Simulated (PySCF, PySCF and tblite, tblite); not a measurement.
# C5H14OSi2: conformers and averaged spectra, part 2 of 2

PySCF and tblite. Atoms count from 0.

### Step 5. Shieldings, conformer 2: PBE0/6-31G*

What the job is given:

```
{"job": {"xc": "PBE0", "basis": "6-31G*", "kind": "nmr", "pop": false}, "charge": 0, "multiplicity": 1}
C     -1.670222     1.601207     0.001931
Si    -1.057262    -0.189722     0.280312
C     -1.112062    -1.096989    -1.404726
C     -2.272429    -1.063331     1.464774
Si     1.086060    -0.231065     1.211116
C      2.304566     0.539193    -0.075288
C      3.628439     0.578276     0.559266
O      4.086743     1.506953     1.174774
H     -1.678427     2.162251     0.931911
H     -1.032666     2.136452    -0.696003
H     -2.679699     1.621653    -0.399954
H     -2.115919    -1.106601    -1.820666
H     -0.463666    -0.620810    -2.134794
H     -0.791003    -2.129984    -1.306425
H     -2.300065    -0.571316     2.432202
H     -1.983900    -2.096302     1.633632
H     -3.285104    -1.067427     1.071907
H      1.247169     0.530875     2.454404
H      1.607889    -1.578142     1.498754
H      1.965776     1.544664    -0.316082
H      2.314025    -0.075325    -0.971435
H      4.191347    -0.375126     0.478329
```

Output:

```text
coarse grid: 18448 points
cycle   1  E = -852.4788251431  dE =  5.381e-01  |g| = 9.053e-01  |ddm| = 3.974e+00
cycle   2  E = -852.0429617825  dE =  4.359e-01  |g| = 1.699e+00  |ddm| = 2.683e+00
cycle   3  E = -852.6495821883  dE = -6.066e-01  |g| = 2.650e-01  |ddm| = 2.090e+00
cycle   4  E = -852.6654996293  dE = -1.592e-02  |g| = 6.025e-02  |ddm| = 2.669e-01
cycle   5  E = -852.6663422365  dE = -8.426e-04  |g| = 1.113e-02  |ddm| = 6.245e-02
cycle   6  E = -852.6663771696  dE = -3.493e-05  |g| = 3.759e-03  |ddm| = 1.723e-02
cycle   7  E = -852.6663804040  dE = -3.234e-06  |g| = 1.171e-03  |ddm| = 4.535e-03
final grid: 166312 points
cycle   8  E = -852.5792379068  dE = -1.248e-05  |g| = 1.296e-02  |ddm| = 2.418e-02
cycle   9  E = -852.5791716876  dE =  6.622e-05  |g| = 2.235e-02  |ddm| = 2.716e-02
cycle  10  E = -852.5792742337  dE = -1.025e-04  |g| = 3.262e-03  |ddm| = 1.854e-02
cycle  11  E = -852.5792766048  dE = -2.371e-06  |g| = 1.108e-04  |ddm| = 2.781e-03
cycle  12  E = -852.5792766081  dE = -3.289e-09  |g| = 6.010e-05  |ddm| = 2.496e-04
cycle  13  E = -852.5792766092  dE = -1.179e-09  |g| = 9.586e-06  |ddm| = 9.751e-05
cycle  14  E = -852.5792766093  dE = -2.410e-11  |g| = 2.040e-06  |ddm| = 1.470e-05
converged SCF energy = -852.5792766093

GIAO shielding tensors (ppm)
atom      isotropic    diamagn.    paramagn.     s11        s22        s33       span
  0 C      196.885     252.368     -55.483    194.119    195.074    201.462      7.343
  1 Si     424.810     880.827    -456.017    409.530    427.085    437.816     28.286
  2 C      196.907     252.703     -55.796    194.445    194.980    201.295      6.850
  3 C      196.753     250.856     -54.103    193.609    195.376    201.276      7.667
  4 Si     463.091     885.050    -421.959    418.826    473.762    496.685     77.859
  5 C      167.984     254.480     -86.496    143.260    159.613    201.078     57.818
  6 C       11.302     248.623    -237.320    -80.592      2.351    112.148    192.741
  7 O     -265.180     392.156    -657.336   -802.448   -355.088    361.997   1164.445
  8 H       32.181      31.541       0.640     27.903     29.498     39.141     11.238
  9 H       32.208      32.569      -0.360     27.640     30.461     38.523     10.883
 10 H       32.154      30.999       1.155     27.732     29.704     39.026     11.295
 11 H       32.169      31.191       0.978     27.765     29.703     39.038     11.272
 12 H       32.299      32.762      -0.463     27.772     30.537     38.590     10.817
 13 H       32.272      31.884       0.388     28.012     29.658     39.145     11.132
 14 H       32.265      30.461       1.805     27.739     30.023     39.034     11.296
 15 H       32.292      30.619       1.673     27.749     30.088     39.040     11.291
 16 H       32.225      30.099       2.126     27.841     29.716     39.118     11.277
 17 H       28.584      32.320      -3.736     24.862     27.145     33.745      8.883
 18 H       28.253      31.883      -3.630     25.115     26.690     32.954      7.839
 19 H       30.460      34.027      -3.567     26.519     30.752     34.110      7.591
 20 H       30.604      33.017      -2.413     27.361     30.075     34.376      7.015
 21 H       22.288      25.204      -2.916     19.238     20.700     26.924      7.686
```

Wall time 40 s (1 thread of Arm Neoverse N1, shared host).

Key values: HOMO -6.86 eV, LUMO -0.27 eV; dipole 3.87 D.

### Step 6. Shieldings, conformer 3: PBE0/6-31G*

What the job is given:

```
{"job": {"xc": "PBE0", "basis": "6-31G*", "kind": "nmr", "pop": false}, "charge": 0, "multiplicity": 1}
C     -2.152971    -1.638941     0.461561
Si    -0.834726    -0.374978    -0.100245
C     -1.558990     1.379244     0.162579
C     -0.521805    -0.627484    -1.969022
Si     1.134796    -0.676661     1.121999
C      2.252481     0.903069     1.023976
C      2.481833     1.201480    -0.393837
O      3.387351     0.785505    -1.070331
H     -1.803505    -2.657806     0.324435
H     -2.397292    -1.517340     1.512432
H     -3.075329    -1.532381    -0.102275
H     -1.754130     1.572529     1.213774
H     -0.879676     2.149994    -0.190697
H     -2.497488     1.507032    -0.370144
H     -1.411678    -0.427997    -2.560240
H     -0.214132    -1.648297    -2.177111
H      0.265664     0.026491    -2.332606
H      0.959921    -0.858816     2.573409
H      1.983083    -1.787263     0.673810
H      3.191217     0.683106     1.526964
H      1.746838     1.725939     1.521823
H      1.688127     1.832960    -0.851104
```

Output:

```text
coarse grid: 18448 points
cycle   1  E = -852.4783593270  dE =  5.402e-01  |g| = 9.062e-01  |ddm| = 3.979e+00
cycle   2  E = -852.0426935501  dE =  4.357e-01  |g| = 1.700e+00  |ddm| = 2.621e+00
cycle   3  E = -852.6490453737  dE = -6.064e-01  |g| = 2.655e-01  |ddm| = 2.029e+00
cycle   4  E = -852.6650775850  dE = -1.603e-02  |g| = 5.997e-02  |ddm| = 2.693e-01
cycle   5  E = -852.6659157107  dE = -8.381e-04  |g| = 1.071e-02  |ddm| = 6.080e-02
cycle   6  E = -852.6659464552  dE = -3.074e-05  |g| = 3.764e-03  |ddm| = 1.584e-02
cycle   7  E = -852.6659498029  dE = -3.348e-06  |g| = 1.077e-03  |ddm| = 4.579e-03
final grid: 166312 points
cycle   8  E = -852.5781672595  dE = -1.188e-05  |g| = 1.253e-02  |ddm| = 2.302e-02
cycle   9  E = -852.5781075680  dE =  5.969e-05  |g| = 2.131e-02  |ddm| = 2.584e-02
cycle  10  E = -852.5782011308  dE = -9.356e-05  |g| = 3.254e-03  |ddm| = 1.762e-02
cycle  11  E = -852.5782034708  dE = -2.340e-06  |g| = 1.086e-04  |ddm| = 2.784e-03
cycle  12  E = -852.5782034742  dE = -3.352e-09  |g| = 5.456e-05  |ddm| = 2.534e-04
cycle  13  E = -852.5782034752  dE = -9.670e-10  |g| = 9.694e-06  |ddm| = 8.885e-05
converged SCF energy = -852.5782034752

GIAO shielding tensors (ppm)
atom      isotropic    diamagn.    paramagn.     s11        s22        s33       span
  0 C      196.499     250.786     -54.286    193.147    195.379    200.972      7.825
  1 Si     425.985     880.866    -454.881    411.397    428.208    438.349     26.952
  2 C      195.735     252.478     -56.743    192.615    194.925    199.666      7.052
  3 C      195.565     252.585     -57.020    192.959    193.372    200.365      7.405
  4 Si     463.675     884.156    -420.481    434.380    468.000    488.645     54.265
  5 C      165.449     252.980     -87.532    137.157    159.278    199.911     62.754
  6 C       10.282     253.433    -243.151    -82.531      0.065    113.310    195.841
  7 O     -268.215     392.982    -661.198   -809.521   -359.975    364.850   1174.371
  8 H       32.268      30.548       1.720     27.705     29.960     39.139     11.435
  9 H       32.270      30.580       1.690     27.750     30.024     39.034     11.284
 10 H       32.201      30.233       1.968     27.812     29.760     39.031     11.219
 11 H       32.112      31.639       0.473     28.044     29.628     38.663     10.620
 12 H       32.116      32.418      -0.302     27.746     30.105     38.498     10.752
 13 H       32.041      31.110       0.932     27.659     29.519     38.946     11.287
 14 H       32.153      31.160       0.993     27.762     29.614     39.083     11.321
 15 H       32.182      31.638       0.543     28.113     29.450     38.982     10.869
 16 H       32.079      32.570      -0.491     26.931     30.716     38.591     11.660
 17 H       28.238      31.140      -2.902     24.985     26.606     33.124      8.139
 18 H       28.396      31.696      -3.301     24.687     26.689     33.811      9.124
 19 H       30.106      29.343       0.763     26.568     27.881     35.869      9.301
 20 H       30.382      31.425      -1.043     27.340     29.805     34.000      6.660
 21 H       22.068      31.458      -9.390     18.755     22.508     24.942      6.188
```

Wall time 39 s (1 thread of Arm Neoverse N1, shared host).

This run: HOMO -6.98 eV, LUMO -0.30 eV; dipole 3.26 D.

### Step 7. Averages: properties at PBE0/6-31G*

What the job is given:

```
{"job": {"study": "conf", "smiles": "C[Si](C)(C)[SiH2]CC=O", "search": {"seed": 4617, "n_embed": 150, "ff_keep": 22, "window": 3.0, "nmax": 10, "temps": [180, 230, 298.15, 330, 400], "t_ref": 298.15, "order": 0.002}, "level": {"nmr": {"xc": "PBE0", "basis": "6-31G*"}}, "kind": "conf"}, "charge": 0, "multiplicity": 1}
C     -2.519249    -0.784553     0.788316
Si    -0.920154     0.048522     0.147753
C     -0.581781     1.608729     1.198095
C     -1.192847     0.574465    -1.667138
Si     0.843733    -1.476847     0.310311
C      2.517230    -0.498508     0.403601
C      2.629632     0.256960    -0.844850
O      2.102286     1.319960    -1.071792
H     -3.370189    -0.113142     0.721555
H     -2.759515    -1.672920     0.212088
H     -2.423057    -1.086283     1.826771
H     -1.422430     2.297350     1.174616
H     -0.389834     1.362947     2.239388
H      0.285038     2.137973     0.813642
H     -0.318211     1.097333    -2.042226
H     -2.043427     1.243184    -1.769119
H     -1.369990    -0.282363    -2.311621
H      0.910364    -2.330614     1.508903
H      1.011153    -2.412550    -0.814974
H      3.347672    -1.184656     0.536133
H      2.445751     0.172070     1.256751
H      3.207412    -0.257670    -1.639742
```

Output:

```text
conformer  sym    E(xTB)   E(DFT)   G(298.15 K)  weight  dipole/D
    1     C1      0.000    0.000    0.000   0.7516    1.640
    2     C1      1.720    1.973    0.800   0.1948    3.874
    3     C1      1.688    2.065    1.564   0.0536    3.263

mean shielding (ppm) by class
class atoms           180 K      230 K   298.15 K      330 K      400 K
  0 C  0,2,3        196.197    196.233    196.294    196.321     196.37
  1 Si 1            424.777    424.799    424.839    424.857    424.892
  2 Si 4            465.505    465.323    465.013    464.875    464.621
  3 C  5            165.526    165.679    165.936     166.05    166.258
  4 C  6              6.101      6.497      7.173      7.473      8.027
  5 O  7           -253.926   -254.871   -256.491   -257.212   -258.548
  6 H  8,9,10        32.173     32.176     32.182     32.184     32.188
  7 H  17,18         28.289     28.298     28.312     28.319      28.33
  8 H  19,20         30.221     30.241     30.275     30.289     30.317
  9 H  21            22.193     22.196     22.203     22.205      22.21
```

It took 2.4 min on 1 thread of Arm Neoverse N1, shared host. This counts the runs that the step sums up.

The search (ETKDG, MMFF94s, GFN2-xTB) embedded 150 structures, kept 5 distinct ones after the force field and 4 after xTB; 3 were carried on (window 3.0 kcal/mol at the search's own energies). Energies: PBE0/6-31G* with D3(BJ).

Conformer by conformer (298 K):

| no. | group | mirror pair | ΔE xTB | ΔE DFT | ΔG | weight (%) | μ (D) | C0–Si1–Si4–C5 (°) | Si1–Si4–C5–C6 (°) | Si4–C5–C6–O7 (°) | A, B, C (GHz) |
| --- | --- | --- | --- | --- | --- | --- | --- | --- | --- | --- | --- |
| 1 | C1 | yes | 0.00 | 0.00 | 0.00 | 75.2 | 1.64 | -156 | -62 | 82 | 1.82, 0.96, 0.82 |
| 2 | C1 | yes | 1.72 | 1.97 | 0.80 | 19.5 | 3.87 | -64 | 177 | -93 | 2.45, 0.61, 0.60 |
| 3 | C1 | yes | 1.69 | 2.06 | 1.56 | 5.4 | 3.26 | -161 | -55 | -90 | 1.94, 0.81, 0.74 |

Energies in kcal/mol. ΔG holds xTB vibrations and rotation, symmetry numbers and mirror pairs.

Weights (%) by temperature:

| no. | 180 K | 230 K | 298 K | 330 K | 400 K |
| --- | --- | --- | --- | --- | --- |
| 1 | 95.8 | 88.2 | 75.2 | 69.4 | 58.7 |
| 2 | 3.4 | 9.4 | 19.5 | 23.9 | 32.1 |
| 3 | 0.8 | 2.5 | 5.4 | 6.7 | 9.2 |

Other ways of weighting, at the same temperature:

| scheme | 1 | 2 | 3 | mean μ (D) |
| --- | --- | --- | --- | --- |
| DFT free energy | 75 | 19 | 5 | 2.16 |
| DFT energy, symmetry counted | 94 | 3 | 3 | 1.76 |
| DFT energy alone | 94 | 3 | 3 | 1.76 |
| xTB energy, symmetry counted | 90 | 5 | 5 | 1.83 |
| xTB free energy | 65 | 26 | 9 | 2.36 |
| lowest conformer only | 100 | 0 | 0 | 1.64 |
| equal weights | 33 | 33 | 33 | 2.93 |
| conformers found from three starts alone | 79 | 21 | 0 | 2.10 |

Shifts against references run at the same level (¹H TMS 32.41, ¹³C TMS 196.4, ¹⁷O H2O 326.0, ²⁹Si TMS 415.5 ppm of shielding), by class of atoms, at 298 K:

| atoms | environment | no. 1 | no. 2 | no. 3 | average |
| --- | --- | --- | --- | --- | --- |
| C6 | aldehyde carbonyl carbon | 190.5 | 185.1 | 186.1 | 189.2 |
| C5 | sp3 CH2 bonded to Si, α to a carbonyl | 30.9 | 28.4 | 30.9 | 30.5 |
| C0, C2, C3 | methyl carbon bonded to Si | 0.2 | -0.5 | 0.5 | 0.1 |
| H21 | hydrogen on an aldehyde carbonyl carbon | 10.22 | 10.12 | 10.34 | 10.21 |
| H17, H18 | hydrogen on a silicon bonded to C, Si | 4.13 | 3.99 | 4.09 | 4.10 |
| H19, H20 | hydrogen on an sp3 CH2 bonded to Si, α to a carbonyl | 2.20 | 1.88 | 2.17 | 2.14 |
| H8, H9, H10 and 6 more | hydrogen on a methyl carbon bonded to Si | 0.24 | 0.18 | 0.25 | 0.23 |
| Si1 | silicon bonded to 3 C, Si | -9.3 | -9.3 | -10.5 | -9.4 |
| Si4 | silicon bonded to C, Si, 2 H | -50.1 | -47.6 | -48.2 | -49.5 |
| O7 | aldehyde oxygen | 579.4 | 591.1 | 594.2 | 582.4 |

Effective distances for nuclear Overhauser effects, ⟨r⁻⁶⟩^(−1/6) over all pairs of two classes (Å): H19···H21 2.57; H17···H19 3.05; H17···H21 3.45; H8···H21 4.67.

### Step 8. Shieldings, conformer 1: SCAN/6-31G*

What the job is given:

```
{"job": {"xc": "SCAN", "basis": "6-31G*", "kind": "nmr", "pop": false}, "charge": 0, "multiplicity": 1}
C     -2.519249    -0.784553     0.788316
Si    -0.920154     0.048522     0.147753
C     -0.581781     1.608729     1.198095
C     -1.192847     0.574465    -1.667138
Si     0.843733    -1.476847     0.310311
C      2.517230    -0.498508     0.403601
C      2.629632     0.256960    -0.844850
O      2.102286     1.319960    -1.071792
H     -3.370189    -0.113142     0.721555
H     -2.759515    -1.672920     0.212088
H     -2.423057    -1.086283     1.826771
H     -1.422430     2.297350     1.174616
H     -0.389834     1.362947     2.239388
H      0.285038     2.137973     0.813642
H     -0.318211     1.097333    -2.042226
H     -2.043427     1.243184    -1.769119
H     -1.369990    -0.282363    -2.311621
H      0.910364    -2.330614     1.508903
H      1.011153    -2.412550    -0.814974
H      3.347672    -1.184656     0.536133
H      2.445751     0.172070     1.256751
H      3.207412    -0.257670    -1.639742
```

Output:

```text
NotImplementedError: meta-GGA GIAO
```

It took 63 s on 1 thread of Arm Neoverse N1, shared host.

Diagnosis: This response code has no terms for the kinetic-energy density, so it refuses meta-GGA functionals here. Cure: take a GGA or a hybrid, or another code.

### Step 9. Shieldings, conformer 2: SCAN/6-31G*

What the job is given:

```
{"job": {"xc": "SCAN", "basis": "6-31G*", "kind": "nmr", "pop": false}, "charge": 0, "multiplicity": 1}
C     -1.670222     1.601207     0.001931
Si    -1.057262    -0.189722     0.280312
C     -1.112062    -1.096989    -1.404726
C     -2.272429    -1.063331     1.464774
Si     1.086060    -0.231065     1.211116
C      2.304566     0.539193    -0.075288
C      3.628439     0.578276     0.559266
O      4.086743     1.506953     1.174774
H     -1.678427     2.162251     0.931911
H     -1.032666     2.136452    -0.696003
H     -2.679699     1.621653    -0.399954
H     -2.115919    -1.106601    -1.820666
H     -0.463666    -0.620810    -2.134794
H     -0.791003    -2.129984    -1.306425
H     -2.300065    -0.571316     2.432202
H     -1.983900    -2.096302     1.633632
H     -3.285104    -1.067427     1.071907
H      1.247169     0.530875     2.454404
H      1.607889    -1.578142     1.498754
H      1.965776     1.544664    -0.316082
H      2.314025    -0.075325    -0.971435
H      4.191347    -0.375126     0.478329
```

Output:

```text
NotImplementedError: meta-GGA GIAO
```

Run time: 58 s. Hardware: 1 thread of Arm Neoverse N1, shared host.

Why it failed: This response code has no terms for the kinetic-energy density, so it refuses meta-GGA functionals here. Cure: take a GGA or a hybrid, or another code.

### Step 10. Averages: properties at SCAN/6-31G* (faulty)

The job, as its differences from that of step 7:

```diff
@@ -1,2 +1,2 @@
-{"job": {"study": "conf", "smiles": "C[Si](C)(C)[SiH2]CC=O", "search": {"seed": 4617, "n_embed": 150, "ff_keep": 22, "window": 3.0, "nmax": 10, "temps": [180, 230, 298.15, 330, 400], "t_ref": 298.15, "order": 0.002}, "level": {"nmr": {"xc": "PBE0", "basis": "6-31G*"}}, "kind": "conf"}, "charge": 0, "multiplicity": 1}
+{"job": {"study": "conf", "smiles": "C[Si](C)(C)[SiH2]CC=O", "search": {"seed": 4617, "n_embed": 150, "ff_keep": 22, "window": 3.0, "nmax": 10, "temps": [180, 230, 298.15, 330, 400], "t_ref": 298.15, "order": 0.002}, "level": {"nmr": {"xc": "SCAN", "basis": "6-31G*"}, "change": "functional unknown or not served for shieldings", "top": 3}, "kind": "conf"}, "charge": 0, "multiplicity": 1}
 C     -2.519249    -0.784553     0.788316
```

Output:

```text
no average
```

It took 2 min on 1 thread of Arm Neoverse N1, shared host. This counts the runs that the step sums up.

No conformer has a converged result at this level, so there is no average. The input was wrong on purpose: functional unknown or not served for shieldings.

### Step 11. What came out

What follows sums up all 2 parts.

| quantity | value |
| --- | --- |
| conformers | 3; the first in weight is no. 1 (C1), 75 % at 298 K |
| root-mean-square dipole | 2.35 D |
| averaged ¹³C shifts (PBE0/6-31G*) | 189.2, 30.5, 0.1 ppm |
| averaged ¹H shifts (PBE0/6-31G*) | 10.21, 4.10, 2.14, 0.23 ppm |
| averaged ²⁹Si shifts (PBE0/6-31G*) | -9.4, -49.5 ppm |
| stages that failed or stayed incomplete | 3 |

Conformer 1 leads with 75 % at 298 K, and its share goes from 96 % at 180 K to 59 % at 400 K. Among conformers over 5 %, C6 differs by 5.4 ppm, while the average moves by 1.9 ppm from 180 to 400 K.
